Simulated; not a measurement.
# Ti2C: properties of a relaxed candidate, part 3 of 3

This session takes a relaxed cell of Ti2C and sets out to compute bands, density of states and charges, tighten the relaxation, compute its phonons and get its elastic tensor.

DFT PBE+D3(BJ), scalar-relativistic, plane waves, PAW.

## 7. Strained cells: the elastic tensor

Input file input.yaml:

```yaml
crystal:
  lattice:
    - [3.0257019252, 0.0, 0.0]
    - [-1.5128509626, 2.6203347315, 0.0]
    - [0.0, 0.0, 4.847141738]
  atoms:
    - { symbol: Ti, position: [0.3333333333, 0.6666666667, 0.7592545466] }
    - { symbol: Ti, position: [0.6666666667, 0.3333333333, 0.2407454534] }
    - { symbol: C, position: [0.0, 0.0, 0.0] }
basis:
  ecutwfc: 420
kpoints:
  mp_grid: { grid: [18, 18, 10] }
hamiltonian:
  xc: pbe
  dispersion: d3bj
scf:
  occupations: { method: fermi_dirac, width: 0.15 }
output:
  forces: true
  stress: true
  eigenvalues: true
elastic:
  mode: relaxed_ion
  amplitude: 0.005
  stencil: two_point
```

Run with:

```console
$ dft run input.yaml --threads 1 --pin off --max-ram 2048MiB --backend cpu --events-out ev --progress --plain --runs-dir out
```

What it wrote:

```text
Warning: RAYON_NUM_THREADS=1 ignored (pool sized by the plan → 1); use --threads N
band count auto-derived: 20 (N_el = 28.0; filled up to band 14; 18 by the electrons, moments and atoms)
Engine: dft, aarch64-unknown-linux-gnu
Pseudopotentials: kind: paw
Pseudopotential: Ti, paw, valence charge 12, recommended cutoff 420 eV (normal), Ti.paw
Pseudopotential: C, paw, valence charge 4, recommended cutoff 420 eV (normal), C.paw
Functional definition: PBE
  parameter kappa = 0.804
  parameter beta = 0.06672455060314922
  exchange = pbe_x(kappa = kappa, mu = beta*pi^2/3)
  correlation = pbe_c(beta = beta)
Crystal: 3 atoms, lattice volume = 38.430 Å³
Basis set: ecut = 420 eV, 725 PW (Γ), exchange–correlation on 48×48×72 points (8 copies of the dense FFT grid, shifted against one another)
Bands: 20, of which v1, the nominal top of the filled ones, is band 14 counted from 1 (13 counted from 0)
Symmetry: 12 space group operations
Space group: P-3m1 (ITA 164), of the structure as read, at distance tolerance 3.4e-5 Å
k-points: 330 of 3240
Non-local potential: Ti, projectors of the file, l = 0: 3, l = 1: 2, l = 2: 3, l = 3: 1
Non-local potential: C, projectors of the file, l = 0: 2, l = 1: 2, l = 2: 1
PAW form: soft (Blöchl's): semilocal exchange-correlation on the pseudo side does not see the compensation charge
PAW one-centre angular grid: Ti, 590 points (default); XC on 64 Gauss nodes
PAW one-centre angular grid: C, 110 points (default); XC on 64 Gauss nodes
Initial density: superposition of atomic densities (neutral atoms: chi_scale 0, normalization atom), corrected by the library's trained network
Initial wavefunctions: pseudopotential atomic-orbital guess
Functional: x = pbe(κ = 0.804, μ = 0.2195149727645171), c = pbe(β = 0.06672455060314922)
SCF iter   1: F=—  HF=-5253.621658 eV  |F-HF|=—  |Δ(HF+E_count)|=         —  Δρ=4.58e-3  dr2=8.82e-3  ethr=1.77e-3  ⟨swp⟩=4.3  Hψ=27958  notcnv=0
preconditioner: auto → none  [metal: Δε(μ)=0.004 eV  Ē_g=5.992 eV  σ=0.150 eV  W_gap=0.01  n_scr=8 (ndim 8)  ℏωp=20.7 eV  f_vac=0.000  D(μ)=2.40/eV (n_scr^D=22)  sad-step TF]
SCF iter   2: F=—  HF=-5253.620653 eV  |F-HF|=—  |Δ(HF+E_count)|=   1.00e-3  Δρ=2.64e-3  dr2=3.31e-3  ethr=3.15e-5  ⟨swp⟩=1.0  Hψ=9245  notcnv=0
SCF iter   3: F=—  HF=-5253.620351 eV  |F-HF|=—  |Δ(HF+E_count)|=   3.02e-4  Δρ=2.74e-4  dr2=5.56e-5  ethr=1.18e-5  ⟨swp⟩=2.0  Hψ=8460  notcnv=0
SCF iter   4: F=—  HF=-5253.620353 eV  |F-HF|=—  |Δ(HF+E_count)|=   2.03e-6  Δρ=1.30e-4  dr2=1.68e-5  ethr=1.99e-7  ⟨swp⟩=2.0  Hψ=8769  notcnv=0
SCF iter   5: F=—  HF=-5253.620349 eV  |F-HF|=—  |Δ(HF+E_count)|=   4.39e-6  Δρ=5.33e-5  dr2=1.92e-6  ethr=5.98e-8  ⟨swp⟩=2.0  Hψ=7857  notcnv=0
SCF iter   6: F=—  HF=-5253.620348 eV  |F-HF|=—  |Δ(HF+E_count)|=   4.87e-7  Δρ=1.26e-5  dr2=1.84e-7  ethr=6.85e-9  ⟨swp⟩=2.0  Hψ=7611  notcnv=0
SCF iter   7: F=—  HF=-5253.620348 eV  |F-HF|=—  |Δ(HF+E_count)|=   3.43e-8  Δρ=2.35e-6  dr2=4.22e-9  ethr=6.59e-10  ⟨swp⟩=2.0  Hψ=8128  notcnv=0
SCF iter   8: F=—  HF=-5253.620348 eV  |F-HF|=—  |Δ(HF+E_count)|=  5.99e-10  Δρ=2.64e-7  dr2=2.45e-11  ethr=1.51e-11  ⟨swp⟩=2.0  Hψ=8368  notcnv=0
SCF iter   9: F=—  HF=-5253.620348 eV  |F-HF|=—  |Δ(HF+E_count)|=    0.00e0  Δρ=3.57e-8  dr2=3.26e-13  ethr=8.76e-14 (applied; sched 1.00e-12)  ⟨swp⟩=2.0  Hψ=9064  notcnv=0
SCF iter  10: F=-5253.620348 eV  HF=-5253.620348 eV  |F-HF|=9.09e-13  |Δ(HF+E_count)|=    0.00e0  Δρ=7.03e-9  dr2=7.46e-15  ethr=1.00e-12  ⟨swp⟩=4.0  Hψ=18932  notcnv=0
the search or the solves at the SCF's close seem to have found levels that the self-consistency loop had missed (the run counts 1). By its estimate they hold under 1e-12 electrons; where the run keeps them, the occupations were computed again with them
SCF 1 converged in 10 iterations: F = -5253.620348 eV  dr2 = 7.46e-15
Crystal: 3 atoms, lattice volume = 38.238 Å³
Basis set: ecut = 420 eV, 721 PW (Γ), exchange–correlation on 48×48×72 points (8 copies of the dense FFT grid, shifted against one another)
Symmetry: 4 space group operations
k-points: 866 of 3240
Initial density: handed on by an earlier stage of this run
Initial wavefunctions: pseudopotential atomic-orbital guess (no wavefunctions were taken with the density)
iter 1 solved again at ethr=1.17e-4 eV; its pass at ethr=3.10e-3 eV (dr2=3.27e-2 eV) is discarded
SCF iter   1: F=—  HF=-5253.629930 eV  |F-HF|=—  |Δ(HF+E_count)|=         —  Δρ=1.15e-2  dr2=3.27e-2  ethr=1.17e-4  ⟨swp⟩=1.0  Hψ=97313  notcnv=0
preconditioner: auto → none  [metal: Δε(μ)=0.004 eV  Ē_g=6.066 eV  σ=0.150 eV  W_gap=0.01  n_scr=8 (ndim 8)  ℏωp=20.8 eV  f_vac=0.000  D(μ)=2.34/eV (n_scr^D=22)]
SCF iter   2: F=—  HF=-5253.619452 eV  |F-HF|=—  |Δ(HF+E_count)|=   1.05e-2  Δρ=2.59e-3  dr2=1.22e-3  ethr=1.17e-4  ⟨swp⟩=3.0  Hψ=34518  notcnv=0
SCF iter   3: F=—  HF=-5253.619184 eV  |F-HF|=—  |Δ(HF+E_count)|=   2.68e-4  Δρ=9.02e-4  dr2=1.06e-4  ethr=4.36e-6  ⟨swp⟩=2.4  Hψ=22329  notcnv=0
SCF iter   4: F=—  HF=-5253.619203 eV  |F-HF|=—  |Δ(HF+E_count)|=   1.87e-5  Δρ=2.07e-4  dr2=1.91e-5  ethr=3.80e-7  ⟨swp⟩=2.2  Hψ=23937  notcnv=0
SCF iter   5: F=—  HF=-5253.619210 eV  |F-HF|=—  |Δ(HF+E_count)|=   7.41e-6  Δρ=9.93e-5  dr2=1.01e-5  ethr=6.84e-8  ⟨swp⟩=2.1  Hψ=26903  notcnv=0
SCF iter   6: F=—  HF=-5253.619209 eV  |F-HF|=—  |Δ(HF+E_count)|=   1.01e-6  Δρ=1.34e-5  dr2=3.33e-8  ethr=3.61e-8  ⟨swp⟩=2.0  Hψ=22383  notcnv=0
SCF iter   7: F=—  HF=-5253.619208 eV  |F-HF|=—  |Δ(HF+E_count)|=   7.61e-7  Δρ=2.44e-6  dr2=1.34e-9  ethr=1.19e-10  ⟨swp⟩=2.4  Hψ=29718  notcnv=0
SCF iter   8: F=—  HF=-5253.619208 eV  |F-HF|=—  |Δ(HF+E_count)|=  3.01e-10  Δρ=2.72e-7  dr2=1.10e-11  ethr=4.79e-12  ⟨swp⟩=2.3  Hψ=24422  notcnv=0
SCF iter   9: F=—  HF=-5253.619208 eV  |F-HF|=—  |Δ(HF+E_count)|=  1.00e-11  Δρ=3.57e-8  dr2=2.07e-13  ethr=3.93e-14 (applied; sched 1.00e-12)  ⟨swp⟩=2.9  Hψ=32253  notcnv=0
SCF iter  10: F=-5253.619208 eV  HF=-5253.619208 eV  |F-HF|=0.00e0  |Δ(HF+E_count)|=  9.09e-13  Δρ=7.05e-9  dr2=1.03e-14  ethr=1.00e-12  ⟨swp⟩=4.0  Hψ=49725  notcnv=0
SCF 2 converged in 10 iterations: F = -5253.619208 eV  dr2 = 1.03e-14
relax step   1: F+E_penalty+E_count = -5253.61920849 eV  Δ(F+E_penalty+E_count) = +0.000e0 eV  max|allowed force component| = 4.292e-2 eV/Å  Δτ_max = 0.0000 Å  (10 SCF iters, accepted)
Initial wavefunctions: those handed on with the density
iter 1 solved again at ethr=1.15e-6 eV; its pass at ethr=3.10e-3 eV (dr2=3.23e-4 eV) is discarded
SCF iter   1: F=—  HF=-5253.619361 eV  |F-HF|=—  |Δ(HF+E_count)|=         —  Δρ=5.75e-4  dr2=3.10e-4  ethr=1.15e-6  ⟨swp⟩=1.0  Hψ=82163  notcnv=0
preconditioner: auto → none  [metal: Δε(μ)=0.002 eV  Ē_g=5.985 eV  σ=0.150 eV  W_gap=0.00  n_scr=8 (ndim 8)  ℏωp=20.8 eV  f_vac=0.000  D(μ)=2.41/eV (n_scr^D=22)]
SCF iter   2: F=—  HF=-5253.619313 eV  |F-HF|=—  |Δ(HF+E_count)|=   4.78e-5  Δρ=2.40e-4  dr2=6.06e-5  ethr=1.11e-6  ⟨swp⟩=2.0  Hψ=22879  notcnv=0
SCF iter   3: F=—  HF=-5253.619306 eV  |F-HF|=—  |Δ(HF+E_count)|=   7.72e-6  Δρ=8.18e-5  dr2=1.09e-6  ethr=2.16e-7  ⟨swp⟩=2.0  Hψ=22446  notcnv=0
SCF iter   4: F=—  HF=-5253.619300 eV  |F-HF|=—  |Δ(HF+E_count)|=   5.41e-6  Δρ=2.56e-5  dr2=6.74e-8  ethr=3.89e-9  ⟨swp⟩=2.7  Hψ=24343  notcnv=0
SCF iter   5: F=—  HF=-5253.619300 eV  |F-HF|=—  |Δ(HF+E_count)|=   3.03e-8  Δρ=3.67e-6  dr2=1.96e-9  ethr=2.41e-10  ⟨swp⟩=2.5  Hψ=28114  notcnv=0
SCF iter   6: F=—  HF=-5253.619300 eV  |F-HF|=—  |Δ(HF+E_count)|=  4.99e-10  Δρ=6.23e-7  dr2=5.28e-11  ethr=6.98e-12  ⟨swp⟩=2.6  Hψ=29100  notcnv=0
SCF iter   7: F=—  HF=-5253.619300 eV  |F-HF|=—  |Δ(HF+E_count)|=  1.55e-11  Δρ=8.58e-8  dr2=1.06e-12  ethr=1.89e-13 (applied; sched 1.00e-12)  ⟨swp⟩=3.0  Hψ=32645  notcnv=0
SCF iter   8: F=-5253.619300 eV  HF=-5253.619300 eV  |F-HF|=9.09e-13  |Δ(HF+E_count)|=    0.00e0  Δρ=1.08e-8  dr2=1.47e-14  ethr=1.00e-12  ⟨swp⟩=4.0  Hψ=53509  notcnv=0
SCF 3 converged in 8 iterations: F = -5253.619300 eV  dr2 = 1.47e-14
relax step   2: F+E_penalty+E_count = -5253.61930035 eV  Δ(F+E_penalty+E_count) = -9.185e-5 eV  max|allowed force component| = 8.103e-4 eV/Å  Δτ_max = 0.0022 Å  (8 SCF iters, accepted)
SCF iter   1: F=—  HF=-5253.619295 eV  |F-HF|=—  |Δ(HF+E_count)|=         —  Δρ=1.05e-5  dr2=1.02e-7  ethr=3.93e-9  ⟨swp⟩=6.3  Hψ=88243  notcnv=0
preconditioner: auto → none  [metal: Δε(μ)=0.002 eV  Ē_g=5.989 eV  σ=0.150 eV  W_gap=0.00  n_scr=8 (ndim 8)  ℏωp=20.8 eV  f_vac=0.000  D(μ)=2.41/eV (n_scr^D=22)]
SCF iter   2: F=—  HF=-5253.619300 eV  |F-HF|=—  |Δ(HF+E_count)|=   5.04e-6  Δρ=4.25e-6  dr2=1.84e-8  ethr=3.66e-10  ⟨swp⟩=2.0  Hψ=26537  notcnv=0
SCF iter   3: F=—  HF=-5253.619300 eV  |F-HF|=—  |Δ(HF+E_count)|=   4.23e-9  Δρ=1.57e-6  dr2=4.27e-10  ethr=6.56e-11  ⟨swp⟩=2.0  Hψ=22486  notcnv=0
SCF iter   4: F=—  HF=-5253.619300 eV  |F-HF|=—  |Δ(HF+E_count)|=  1.46e-11  Δρ=4.91e-7  dr2=2.56e-11  ethr=1.53e-12  ⟨swp⟩=2.0  Hψ=21965  notcnv=0
SCF iter   5: F=—  HF=-5253.619300 eV  |F-HF|=—  |Δ(HF+E_count)|=  1.27e-11  Δρ=6.72e-8  dr2=7.58e-13  ethr=9.14e-14 (applied; sched 1.00e-12)  ⟨swp⟩=2.9  Hψ=28860  notcnv=0
iter 6 did not close the SCF: its close was put off for the readings that it lacked (scf_convergence_deferred on its scf_iter line)
SCF iter   6: F=-5253.619300 eV  HF=-5253.619300 eV  |F-HF|=1.82e-12  |Δ(HF+E_count)|=  3.64e-12  Δρ=1.24e-8  dr2=2.87e-14  ethr=2.71e-15 (applied; sched 1.00e-12)  ⟨swp⟩=2.7  Hψ=28204  notcnv=0
iter 7 did not close the SCF: its close was put off for the readings that it lacked (scf_convergence_deferred on its scf_iter line)
SCF iter   7: F=-5253.619300 eV  HF=-5253.619300 eV  |F-HF|=0.00e0  |Δ(HF+E_count)|=  9.09e-13  Δρ=1.69e-9  dr2=7.51e-16  ethr=3.57e-16 (applied; sched 1.00e-12)  ⟨swp⟩=2.1  Hψ=20520  notcnv=0
iter 8 did not close the SCF: its close was put off for the readings that it lacked (scf_convergence_deferred on its scf_iter line)
SCF iter   8: F=-5253.619300 eV  HF=-5253.619300 eV  |F-HF|=0.00e0  |Δ(HF+E_count)|=  9.09e-13  Δρ=3.84e-10  dr2=3.31e-17  ethr=3.57e-16 (applied; sched 1.00e-12)  ⟨swp⟩=1.0  Hψ=17320  notcnv=0
iter 9 did not close the SCF: its close was put off for the readings that it lacked (scf_convergence_deferred on its scf_iter line)
SCF iter   9: F=-5253.619300 eV  HF=-5253.619300 eV  |F-HF|=9.09e-13  |Δ(HF+E_count)|=  1.82e-12  Δρ=8.21e-11  dr2=1.67e-18  ethr=3.57e-16 (applied; sched 1.00e-12)  ⟨swp⟩=1.0  Hψ=17320  notcnv=0
SCF iter  10: F=-5253.619300 eV  HF=-5253.619300 eV  |F-HF|=0.00e0  |Δ(HF+E_count)|=  1.82e-12  Δρ=3.28e-11  dr2=5.16e-19  ethr=1.00e-12  ⟨swp⟩=1.0  Hψ=38104  notcnv=0
SCF 4 converged in 10 iterations: F = -5253.619300 eV  dr2 = 5.16e-19
relax step   3: F+E_penalty+E_count = -5253.61930038 eV  Δ(F+E_penalty+E_count) = -3.459e-8 eV  max|allowed force component| = 6.433e-5 eV/Å  Δτ_max = 0.0000 Å  (10 SCF iters, accepted)
[... 14 lines left out ...]
relax step   4: F+E_penalty+E_count = -5253.61930038 eV  Δ(F+E_penalty+E_count) = -3.283e-10 eV  max|allowed force component| = 2.376e-5 eV/Å  Δτ_max = 0.0000 Å  (9 SCF iters, accepted)
[... 33 lines left out ...]
relax step   1: F+E_penalty+E_count = -5253.61923004 eV  Δ(F+E_penalty+E_count) = +0.000e0 eV  max|allowed force component| = 4.180e-2 eV/Å  Δτ_max = 0.0000 Å  (10 SCF iters, accepted)
[... 11 lines left out ...]
relax step   2: F+E_penalty+E_count = -5253.61931891 eV  Δ(F+E_penalty+E_count) = -8.887e-5 eV  max|allowed force component| = 1.404e-3 eV/Å  Δτ_max = 0.0021 Å  (8 SCF iters, accepted)
SCF iter   1: F=—  HF=-5253.619310 eV  |F-HF|=—  |Δ(HF+E_count)|=         —  Δρ=1.89e-5  dr2=3.22e-7  ethr=1.42e-8  ⟨swp⟩=6.2  Hψ=72236  notcnv=0
preconditioner: auto → none  [metal: Δε(μ)=0.005 eV  Ē_g=5.953 eV  σ=0.150 eV  W_gap=0.01  n_scr=8 (ndim 8)  ℏωp=20.7 eV  f_vac=0.000  D(μ)=2.43/eV (n_scr^D=22)]
SCF iter   2: F=—  HF=-5253.619319 eV  |F-HF|=—  |Δ(HF+E_count)|=   8.55e-6  Δρ=7.99e-6  dr2=6.31e-8  ethr=1.15e-9  ⟨swp⟩=2.0  Hψ=26394  notcnv=0
SCF iter   3: F=—  HF=-5253.619319 eV  |F-HF|=—  |Δ(HF+E_count)|=   1.44e-8  Δρ=3.04e-6  dr2=1.48e-9  ethr=2.25e-10  ⟨swp⟩=2.0  Hψ=22450  notcnv=0
SCF iter   4: F=—  HF=-5253.619319 eV  |F-HF|=—  |Δ(HF+E_count)|=  5.82e-11  Δρ=8.76e-7  dr2=8.04e-11  ethr=5.29e-12  ⟨swp⟩=2.1  Hψ=21907  notcnv=0
SCF iter   5: F=—  HF=-5253.619319 eV  |F-HF|=—  |Δ(HF+E_count)|=  3.64e-11  Δρ=1.34e-7  dr2=2.90e-12  ethr=2.87e-13 (applied; sched 1.00e-12)  ⟨swp⟩=2.9  Hψ=28916  notcnv=0
SCF iter   6: F=-5253.619319 eV  HF=-5253.619319 eV  |F-HF|=9.09e-13  |Δ(HF+E_count)|=  9.09e-13  Δρ=2.52e-8  dr2=9.86e-14  ethr=1.00e-12  ⟨swp⟩=2.4  Hψ=62377  notcnv=0
SCF 9 converged in 6 iterations: F = -5253.619319 eV  dr2 = 9.86e-14
relax step   3: F+E_penalty+E_count = -5253.61931902 eV  Δ(F+E_penalty+E_count) = -1.130e-7 eV  max|allowed force component| = 3.066e-6 eV/Å  Δτ_max = 0.0001 Å  (6 SCF iters, accepted)
iter 1 solved again at ethr=1.00e-12 eV; its pass at ethr=3.10e-3 eV (dr2=1.07e-11 eV) is discarded
SCF iter   1: F=—  HF=-5253.619311 eV  |F-HF|=—  |Δ(HF+E_count)|=         —  Δρ=4.04e-7  dr2=1.09e-11  ethr=1.00e-12  ⟨swp⟩=2.3  Hψ=94263  notcnv=0
preconditioner: auto → none  [metal: Δε(μ)=0.006 eV  Ē_g=5.952 eV  σ=0.150 eV  W_gap=0.01  n_scr=8 (ndim 8)  ℏωp=20.7 eV  f_vac=0.000  D(μ)=2.43/eV (n_scr^D=22)]
SCF iter   2: F=—  HF=-5253.619319 eV  |F-HF|=—  |Δ(HF+E_count)|=   8.39e-6  Δρ=2.18e-7  dr2=4.79e-12  ethr=3.89e-14 (applied; sched 1.00e-12)  ⟨swp⟩=3.1  Hψ=41476  notcnv=0
SCF iter   3: F=—  HF=-5253.619319 eV  |F-HF|=—  |Δ(HF+E_count)|=  5.46e-12  Δρ=1.41e-7  dr2=1.40e-12  ethr=1.71e-14 (applied; sched 1.00e-12)  ⟨swp⟩=2.2  Hψ=24652  notcnv=0
SCF iter   4: F=—  HF=-5253.619319 eV  |F-HF|=—  |Δ(HF+E_count)|=  1.82e-12  Δρ=1.07e-7  dr2=8.26e-13  ethr=4.98e-15 (applied; sched 1.00e-12)  ⟨swp⟩=1.0  Hψ=17320  notcnv=0
SCF iter   5: F=—  HF=-5253.619319 eV  |F-HF|=—  |Δ(HF+E_count)|=    0.00e0  Δρ=4.35e-8  dr2=1.30e-13  ethr=2.95e-15 (applied; sched 1.00e-12)  ⟨swp⟩=2.6  Hψ=27827  notcnv=0
iter 6 did not close the SCF: its close was put off for the readings that it lacked (scf_convergence_deferred on its scf_iter line)
SCF iter   6: F=-5253.619319 eV  HF=-5253.619319 eV  |F-HF|=1.82e-12  |Δ(HF+E_count)|=  1.82e-12  Δρ=1.83e-8  dr2=2.37e-14  ethr=4.66e-16 (applied; sched 1.00e-12)  ⟨swp⟩=2.7  Hψ=28008  notcnv=0
iter 7 did not close the SCF: its close was put off for the readings that it lacked (scf_convergence_deferred on its scf_iter line)
SCF iter   7: F=-5253.619319 eV  HF=-5253.619319 eV  |F-HF|=9.09e-13  |Δ(HF+E_count)|=  9.09e-13  Δρ=9.38e-9  dr2=6.03e-15  ethr=3.57e-16 (applied; sched 1.00e-12)  ⟨swp⟩=1.0  Hψ=17320  notcnv=0
iter 8 did not close the SCF: its close was put off for the readings that it lacked (scf_convergence_deferred on its scf_iter line)
SCF iter   8: F=-5253.619319 eV  HF=-5253.619319 eV  |F-HF|=1.82e-12  |Δ(HF+E_count)|=  9.09e-13  Δρ=5.41e-9  dr2=2.05e-15  ethr=3.57e-16 (applied; sched 1.00e-12)  ⟨swp⟩=1.0  Hψ=17320  notcnv=0
iter 9 did not close the SCF: its close was put off for the readings that it lacked (scf_convergence_deferred on its scf_iter line)
SCF iter   9: F=-5253.619319 eV  HF=-5253.619319 eV  |F-HF|=9.09e-13  |Δ(HF+E_count)|=  2.73e-12  Δρ=2.27e-9  dr2=3.51e-16  ethr=3.57e-16 (applied; sched 1.00e-12)  ⟨swp⟩=1.0  Hψ=17320  notcnv=0
SCF iter  10: F=-5253.619319 eV  HF=-5253.619319 eV  |F-HF|=9.09e-13  |Δ(HF+E_count)|=  9.09e-13  Δρ=1.90e-11  dr2=1.45e-19  ethr=1.00e-12  ⟨swp⟩=1.0  Hψ=38108  notcnv=0
SCF 10 converged in 10 iterations: F = -5253.619319 eV  dr2 = 1.45e-19
iter 1 solved again at ethr=1.15e-4 eV; its pass at ethr=3.10e-3 eV (dr2=3.23e-2 eV) is discarded
SCF iter   1: F=—  HF=-5253.629834 eV  |F-HF|=—  |Δ(HF+E_count)|=         —  Δρ=1.14e-2  dr2=3.22e-2  ethr=1.15e-4  ⟨swp⟩=1.0  Hψ=37085  notcnv=0
preconditioner: auto → none  [metal: Δε(μ)=0.014 eV  Ē_g=6.051 eV  σ=0.150 eV  W_gap=0.02  n_scr=8 (ndim 8)  ℏωp=20.8 eV  f_vac=0.000  D(μ)=2.41/eV (n_scr^D=22)]
Step cancelled. What follows is not a result of the run: it is the report of the last solve that finished, which converged after 10 SCF iterations.
Free energy (F): -5253.619319 eV
Harris-Foulkes:  -5253.619319 eV  (|F-HF|=9.09e-13)
Internal energy: -5253.435525 eV  (E = F + TS)
E sigma→0 (E₀):  -5253.527422 eV
Entropy (-TS):   -0.183794 eV (-61.265 meV/atom)
Fermi energy:    13.514145 eV
--- Per-component energies (eV) ---
  E_band       = -283.002054
  E_kinetic    = 636.909957
  E_local      = -1724.371087  (includes V_loc(G=0)·N_el)
  E_nonlocal   = 39.992777
  E_hartree    = 708.702610
  E_xc         = -245.365450
  E_vxc        = -306.675343  (∫ρ·V_xc dr)
  E_paw        = -2193.019933  (= ΣΔE_a)
  E_vpaw       = -346.263834  (= ΣTr[D̂ρ^β])
  E_aug_tail   = 0.000257  (compensation charges beyond the density's cutoff)
  E_ewald      = -2474.836872
  E_disp       = -1.447783  (pairwise vdW)
  E_smearing   = -0.183794  (= −TS)
  E_closure    = 0.000000  (closes the sum)
  Σ components = -5253.619319   (vs F -5253.619319, Δ=0.00e0)
--- Forces (eV/Å), atoms counted from 1 ---
  atom   1  Ti     0.00000000     0.00000032    -0.00000311
  atom   2  Ti    -0.00000000    -0.00000032     0.00000311
  atom   3  C      0.00000000     0.00000000     0.00000000
  max |Σ_I F_I| component: 5.29e-23 eV/Å
--- Stress (GPa, compression-positive) ---
       -1.711602       0.000000      -0.000000
        0.000000      -0.308586      -0.192560
       -0.000000      -0.192560      -0.262296
  P = ⅓ Tr σ = -0.7608 GPa (-7.608 kbar)
End of that report.
Error: SIGTERM received: cancelled by the caller after 1 completed SCF iterations
```

It took 4.8 min on 1 thread of Arm Neoverse V2, shared host.

It was stopped at the time limit.

## 8. Summary of results

What follows sums up all 3 parts.

| quantity | value |
| --- | --- |
| gap | none (metal) |
| states at the Fermi level | 1.56 per eV per cell |
| Bader charges | Ti +0.98, C -1.97 e |

What this shows: Bands cross the Fermi level: a metal at this level of theory. Of the projected weight within 0.25 eV of the Fermi level, the largest part is Ti 3d (88 %). Bader charges reach 2.0 e, so charge transfer in this metal is strong.
